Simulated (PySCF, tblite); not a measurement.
# C4H11FGeSe: geometry, infrared bands and NMR shifts

Aim: predict the infrared bands and NMR shifts of C4H11FGeSe (`C[C@@H](F)[GeH2][C@@H](C)[SeH]`).

The runs use tblite 0.8.0 and PySCF 2.14.0, with density-fitted response routines of our own; the level of theory stands in each step. All values are computed, except where a source is named. Atoms count from 0, in the outputs and in this text.

### 1 The starting structure

18 atoms, charge 0, multiplicity 1; geometry from: force field or distance geometry start.

Bonds of the start (Å): C0–C1 1.52, C1–F2 1.37, C1–Ge3 1.93, Ge3–C4 1.93, C4–C5 1.51, C4–Se6 1.94, C0–H7 1.11, C0–H8 1.09, C0–H9 1.13, C1–H10 1.12, Ge3–H11 1.56, Ge3–H12 1.55, C4–H13 1.13, C5–H14 1.10, C5–H15 1.13, C5–H16 1.10, Se6–H17 1.52.

### 2 Geometry optimisation with GFN2-xTB

The job: settings as JSON, then the geometry in Å.

```
{"job": {"kind": "relax", "xc": "GFN2-xTB", "basis": "xTB"}, "charge": 0, "multiplicity": 1}
C     -1.887500     0.662200     0.310400
C     -1.627600    -0.427100    -0.710400
F     -1.655000     0.044000    -2.000600
Ge    -0.026700    -1.435300    -0.325200
C      1.586600    -0.383900    -0.292200
C      1.567500     0.765000    -1.273300
Se     2.036800     0.172400     1.509800
H     -2.085800     0.270000     1.329400
H     -1.145700     1.465200     0.302000
H     -2.862500     1.136200    -0.015100
H     -2.484700    -1.147000    -0.626000
H     -0.158600    -2.151100     1.052900
H      0.128200    -2.564000    -1.369800
H      2.428800    -1.054000    -0.623000
H      0.886300     1.568800    -0.957500
H      2.599200     1.220100    -1.226000
H      1.420600     0.458400    -2.320400
H      1.271300     1.406500     1.958500
```

Launch:

```
$ OMP_NUM_THREADS=1 python probes_run.py task.json out
```

This one command runs all jobs of the session in turn.

Standard output:

```text
step      E/eV     max force
  0    -651.87251    2.064
  1    -652.11969    1.045
  2    -652.23211    0.795
  3    -652.28338    0.602
  4    -652.33775    0.608
  5    -652.37205    0.534
  6    -652.39888    0.383
  7    -652.41704    0.296
  8    -652.42985    0.257
  9    -652.43813    0.237
 10    -652.44436    0.197
 11    -652.44874    0.152
 12    -652.45205    0.124
 13    -652.45438    0.107
 14    -652.45645    0.120
 15    -652.45880    0.126
 16    -652.46105    0.100
 17    -652.46259    0.072
 18    -652.46357    0.075
 19    -652.46448    0.092
 20    -652.46556    0.093
 21    -652.46665    0.078
 22    -652.46753    0.066
 23    -652.46821    0.055
 24    -652.46882    0.064
 25    -652.46936    0.056
 26    -652.46983    0.060
 27    -652.47024    0.052
 28    -652.47069    0.052
 29    -652.47125    0.057
 30    -652.47195    0.066
 31    -652.47270    0.069
 32    -652.47341    0.060
 33    -652.47397    0.046
 34    -652.47442    0.044
 35    -652.47481    0.053
 36    -652.47519    0.049
 37    -652.47551    0.045
 38    -652.47581    0.046
 39    -652.47614    0.054
 40    -652.47658    0.064
 41    -652.47710    0.060
 42    -652.47762    0.058
 43    -652.47813    0.055
 44    -652.47868    0.057
 45    -652.47930    0.060
 46    -652.47999    0.059
 47    -652.48065    0.060
 48    -652.48128    0.067
 49    -652.48187    0.058
 50    -652.48235    0.046
 51    -652.48270    0.042
 52    -652.48299    0.037
 53    -652.48328    0.045
 54    -652.48358    0.048
 55    -652.48384    0.039
 56    -652.48405    0.031
 57    -652.48425    0.033
 58    -652.48446    0.040
 59    -652.48465    0.032
 60    -652.48479    0.031
 61    -652.48490    0.025
 62    -652.48500    0.031
 63    -652.48510    0.026
 64    -652.48518    0.023
 65    -652.48524    0.023
 66    -652.48531    0.022
 67    -652.48540    0.029
 68    -652.48552    0.028
 69    -652.48562    0.023
 70    -652.48570    0.023
 71    -652.48578    0.025
 72    -652.48589    0.032
 73    -652.48602    0.031
 74    -652.48617    0.029
 75    -652.48631    0.028
 76    -652.48646    0.025
 77    -652.48662    0.035
 78    -652.48680    0.040
 79    -652.48697    0.033
 80    -652.48710    0.024
 81    -652.48723    0.028
 82    -652.48740    0.045
 83    -652.48761    0.053
 84    -652.48782    0.042
 85    -652.48800    0.031
 86    -652.48818    0.032
 87    -652.48838    0.048
 88    -652.48858    0.047
 89    -652.48873    0.025
 90    -652.48882    0.021
 91    -652.48890    0.025
 92    -652.48899    0.036
 93    -652.48911    0.032
 94    -652.48920    0.019
 95    -652.48927    0.021
 96    -652.48932    0.025
 97    -652.48939    0.032
 98    -652.48944    0.024
 99    -652.48950    0.019
100    -652.48960    0.021
101    -652.48967    0.028
102    -652.48984    0.029
103    -652.48994    0.020
104    -652.49002    0.018
105    -652.49009    0.022
106    -652.49018    0.030
107    -652.49024    0.023
108    -652.49029    0.013
109    -652.49032    0.013
110    -652.49034    0.013
111    -652.49037    0.014
112    -652.49038    0.008
```

Step by step: (not every step is listed)

```tsv
step	energy from step 0 (eV)	largest force (eV/Å)
0	0.0000	2.0636
1	-0.2472	1.0449
2	-0.3596	0.7952
3	-0.4109	0.6018
4	-0.4652	0.6080
5	-0.4995	0.5336
6	-0.5264	0.3828
7	-0.5445	0.2965
8	-0.5573	0.2568
17	-0.5901	0.0722
26	-0.5973	0.0598
35	-0.6023	0.0530
44	-0.6062	0.0568
53	-0.6108	0.0453
62	-0.6125	0.0308
71	-0.6133	0.0248
80	-0.6146	0.0240
89	-0.6162	0.0249
98	-0.6169	0.0240
107	-0.6177	0.0233
108	-0.6178	0.0130
109	-0.6178	0.0127
110	-0.6178	0.0134
111	-0.6179	0.0137
112	-0.6179	0.0082
```

Close pairs (by a distance rule), those that changed most:

```tsv
bond	before (Å)	after (Å)	change (Å)
Ge3–C4	1.926	2.002	+0.076
C1–Ge3	1.931	2.005	+0.075
Se6–H17	1.520	1.446	-0.073
Ge3–H11	1.559	1.505	-0.053
C4–Se6	1.939	1.985	+0.046
C0–H9	1.132	1.089	-0.043
C5–H15	1.129	1.090	-0.039
Ge3–H12	1.546	1.508	-0.038
```

The final coordinates are the input of the step that follows.

### 3 Vibrational analysis with GFN2-xTB

The job: settings as JSON, then the geometry in Å.

```
{"job": {"kind": "ir", "xc": "GFN2-xTB", "basis": "xTB"}, "charge": 0, "multiplicity": 1}
C     -1.947551     0.674730     0.443771
C     -1.693856    -0.406005    -0.585484
F     -1.591083     0.172013    -1.848619
Ge    -0.013721    -1.477273    -0.360626
C      1.642961    -0.359591    -0.247197
C      1.730791     0.706590    -1.320103
Se     1.880573     0.399335     1.571692
H     -1.961930     0.230031     1.436319
H     -1.158871     1.424828     0.403231
H     -2.899193     1.170403     0.259481
H     -2.553786    -1.081929    -0.647442
H     -0.129277    -2.350933     0.859881
H      0.096002    -2.367846    -1.572747
H      2.497440    -1.039326    -0.324337
H      0.896887     1.404023    -1.249820
H      2.659596     1.270815    -1.241029
H      1.689957     0.233378    -2.302031
H      0.846301     1.403073     1.448645
```

Standard output:

```text
mode    cm-1     km/mol
  1      33.1      1.64
  2      46.0      4.17
  3      85.9      0.16
  4     116.5      0.64
  5     162.8     12.78
  6     179.9      1.82
  7     213.5      0.81
  8     219.2      3.06
  9     221.8      3.86
 10     252.5      8.12
 11     309.9      4.19
 12     397.3     13.54
 13     427.6     36.10
 14     465.6     15.79
 15     531.2      2.58
 16     582.1      7.93
 17     632.6      1.97
 18     677.1    268.26
 19     701.2     80.86
 20     802.8    194.55
 21     890.6     27.93
 22     971.9     16.73
 23     993.6      5.36
 24    1039.7     11.41
 25    1065.4     34.75
 26    1077.7      3.86
 27    1106.8     11.35
 28    1137.8      4.12
 29    1217.0     27.94
 30    1235.5      7.35
 31    1279.7      3.67
 32    1395.0      7.14
 33    1409.3      6.48
 34    1466.7      7.88
 35    1475.9      7.09
 36    1486.1      3.68
 37    1488.8      7.37
 38    1927.9    266.92
 39    2005.3    504.28
 40    2040.2    405.12
 41    2900.4     37.19
 42    2906.6     26.48
 43    2991.4     22.65
 44    3005.9     48.62
 45    3009.8     18.45
 46    3013.9     15.83
 47    3023.3     22.30
 48    3031.0     18.32
```

Which atoms move in the most intense modes:

```tsv
cm⁻¹	km/mol	atoms
677	268.3	H11 44 %, H12 30 %
701	80.9	H17 71 %, C4 12 %
803	194.6	H11 50 %, H12 47 %
1928	266.9	H12 63 %, H11 36 %
2005	504.3	H11 63 %, H12 35 %
2040	405.1	H17 98 %
2900	37.2	H10 93 %
3006	48.6	H15 61 %, H14 22 %
```

### 4 NMR shieldings: PBE0/pcSseg-1

Settings changed since step 3:

```diff
@@ -1,2 +1,2 @@
-{"job": {"kind": "ir", "xc": "GFN2-xTB", "basis": "xTB"}, "charge": 0, "multiplicity": 1}
+{"job": {"kind": "nmr", "xc": "PBE0", "basis": "pcSseg-1"}, "charge": 0, "multiplicity": 1}
 C     -1.947551     0.674730     0.443771
```

Method: GIAO PBE0/pcSseg-1 NMR shielding, non-relativistic, gas phase.

Standard output:

```text
coarse grid: 67960 points
cycle   1  E = -4735.9903998608  dE = -1.230e+00  |g| = 1.165e+00  |ddm| = 3.843e+00
cycle   2  E = -4735.9457894569  dE =  4.461e-02  |g| = 1.134e+00  |ddm| = 1.114e+00
cycle   3  E = -4736.0813485392  dE = -1.356e-01  |g| = 2.229e-01  |ddm| = 7.802e-01
cycle   4  E = -4736.0883280498  dE = -6.980e-03  |g| = 7.125e-02  |ddm| = 1.761e-01
cycle   5  E = -4736.0891587815  dE = -8.307e-04  |g| = 1.506e-02  |ddm| = 5.619e-02
cycle   6  E = -4736.0891955985  dE = -3.682e-05  |g| = 3.213e-03  |ddm| = 1.364e-02
cycle   7  E = -4736.0891973494  dE = -1.751e-06  |g| = 1.428e-03  |ddm| = 3.928e-03
final grid: 141640 points
cycle   8  E = -4736.0891511557  dE =  5.398e-07  |g| = 2.283e-03  |ddm| = 4.555e-03
cycle   9  E = -4736.0891490591  dE =  2.097e-06  |g| = 3.704e-03  |ddm| = 5.083e-03
cycle  10  E = -4736.0891524271  dE = -3.368e-06  |g| = 1.619e-04  |ddm| = 3.157e-03
cycle  11  E = -4736.0891524315  dE = -4.403e-09  |g| = 3.373e-05  |ddm| = 1.381e-04
cycle  12  E = -4736.0891524318  dE = -2.183e-10  |g| = 7.939e-06  |ddm| = 3.036e-05
converged SCF energy = -4736.0891524318

GIAO shielding tensors (ppm)
atom      isotropic    diamagn.    paramagn.     s11        s22        s33       span
  0 C      162.435     249.183     -86.749    149.736    160.633    176.935     27.199
  1 C       92.505     245.515    -153.010     48.786     74.195    154.533    105.747
  2 F      398.960     476.446     -77.486    356.257    398.151    442.471     86.214
  3 Ge    1457.211    2754.611   -1297.399   1390.268   1434.065   1547.300    157.032
  4 C      159.031     249.719     -90.688    144.315    162.640    170.139     25.823
  5 C      159.409     246.411     -87.002    141.490    153.979    182.758     41.268
  6 Se    1645.386    2999.047   -1353.662   1206.724   1529.301   2200.132    993.408
  7 H       30.139      30.169      -0.030     25.948     29.425     35.043      9.095
  8 H       29.645      31.777      -2.132     24.581     30.600     33.754      9.173
  9 H       29.537      27.845       1.692     25.085     26.740     36.786     11.702
 10 H       26.294      29.480      -3.186     23.909     25.593     29.380      5.471
 11 H       27.451      29.464      -2.013     20.931     23.133     38.288     17.357
 12 H       27.207      29.662      -2.455     20.558     21.861     39.201     18.642
 13 H       29.619      31.559      -1.940     24.877     27.422     36.557     11.680
 14 H       29.939      30.633      -0.694     25.864     29.721     34.232      8.368
 15 H       29.636      28.856       0.781     24.879     27.433     36.598     11.719
 16 H       29.701      29.490       0.212     24.308     27.375     37.421     13.114
 17 H       29.579      30.870      -1.291     20.748     28.276     39.712     18.965
```

Wall time 98 s (1 thread of Arm Neoverse N1, shared host); peak memory 0.94 GiB.

Shifts follow as δ = σ(reference) − σ, with reference shieldings (ppm) from runs at the same level and on the same kind of geometry: ¹H TMS 31.72, ¹³C TMS 186.9, ¹⁹F CFCl3 170.9, ⁷⁷Se Me2Se 1758, ⁷³Ge GeMe4 1331. The references are single molecules in the gas phase, so shifts against H2O, NH3, PH3, H3PO4 or CFCl3 are not on the usual liquid scales and can be off by tens of ppm. Atoms listed in one row are averaged.

```tsv
atoms	environment	σ (ppm)	δ (ppm)
C1	sp3 CH bonded to F and Ge	92.5	94.4
C4	sp3 CH bonded to Ge and Se	159.0	27.9
C5	methyl carbon	159.4	27.5
C0	methyl carbon	162.4	24.5
H10	hydrogen on an sp3 CH bonded to F and Ge	26.29	5.42
H12	hydrogen on a germanium bonded to 2 C	27.21	4.51
H11	hydrogen on a germanium bonded to 2 C	27.45	4.27
H17	hydrogen on a selenium bonded to C	29.58	2.14
H13	hydrogen on an sp3 CH bonded to Ge and Se	29.62	2.10
H14, H15, H16	hydrogen on a methyl carbon	29.76	1.96
H7, H8, H9	hydrogen on a methyl carbon	29.77	1.94
F2	fluorine on an sp3 carbon	399.0	-228.0
Ge3	germanium bonded to 2 C, 2 H	1457	-126
Se6	selenium bonded to C, H	1645	113
```

Charges from the same density, by scheme (e):

```tsv
atoms	Mulliken	IAO	Hirshfeld	ESP fit
C0	-0.26	-0.43	-0.13	-0.44
C1	-0.11	-0.04	-0.01	0.26
F2	-0.34	-0.33	-0.12	-0.26
Ge3	0.50	0.60	0.31	0.06
C4	-0.64	-0.42	-0.11	-0.15
C5	-0.18	-0.41	-0.13	-0.75
Se6	-0.12	-0.01	-0.01	-0.23
```

Mayer bond orders: C0–C1 1.02, C1–F2 0.82, C1–Ge3 0.88, Ge3–C4 0.84, C4–C5 0.99, C4–Se6 1.01.

### 5 Results

| quantity | value |
| --- | --- |
| strongest single infrared mode (GFN2-xTB) | 2005 cm⁻¹, 504 km/mol |
| zero-point energy (GFN2-xTB) | 82.4 kcal/mol |
| ¹³C shifts against TMS (PBE0/pcSseg-1) | 94.4, 27.9, 27.5, 24.5 ppm |
| ¹H shifts against TMS (PBE0/pcSseg-1, means over atoms taken as alike) | 5.42, 4.51, 4.27, 2.14, 2.10, 1.96, 1.94 ppm |
| ¹⁹F shifts against CFCl3 (PBE0/pcSseg-1) | -228.0 ppm |
| ⁷³Ge shifts against GeMe4 (PBE0/pcSseg-1) | -126 ppm |
| ⁷⁷Se shifts against Me2Se (PBE0/pcSseg-1) | 113 ppm |

What this shows: Relaxing lowered the energy by 0.618 eV in 112 steps; the close pair that moved most is Ge3–C4, from 1.926 to 2.002 Å. All 48 modes are real, so the xTB geometry is a minimum. The strongest single mode, at 2005 cm⁻¹, moves mainly H11 and H12. Unscaled tight-binding wavenumbers are off by several per cent, some by more. Its intensities can rank the bands wrongly. H10 (hydrogen on an sp3 CH bonded to F and Ge) lies farthest downfield among hydrogen, at 5.42 ppm; its carbon carries F, hence the downfield position. At PBE0/pcSseg-1: Shielding is most anisotropic at Se6 (span 993 ppm, paramagnetic term -1354 ppm). Spin-orbit coupling is left out, which matters for shieldings and couplings at and beside the heavy atoms.
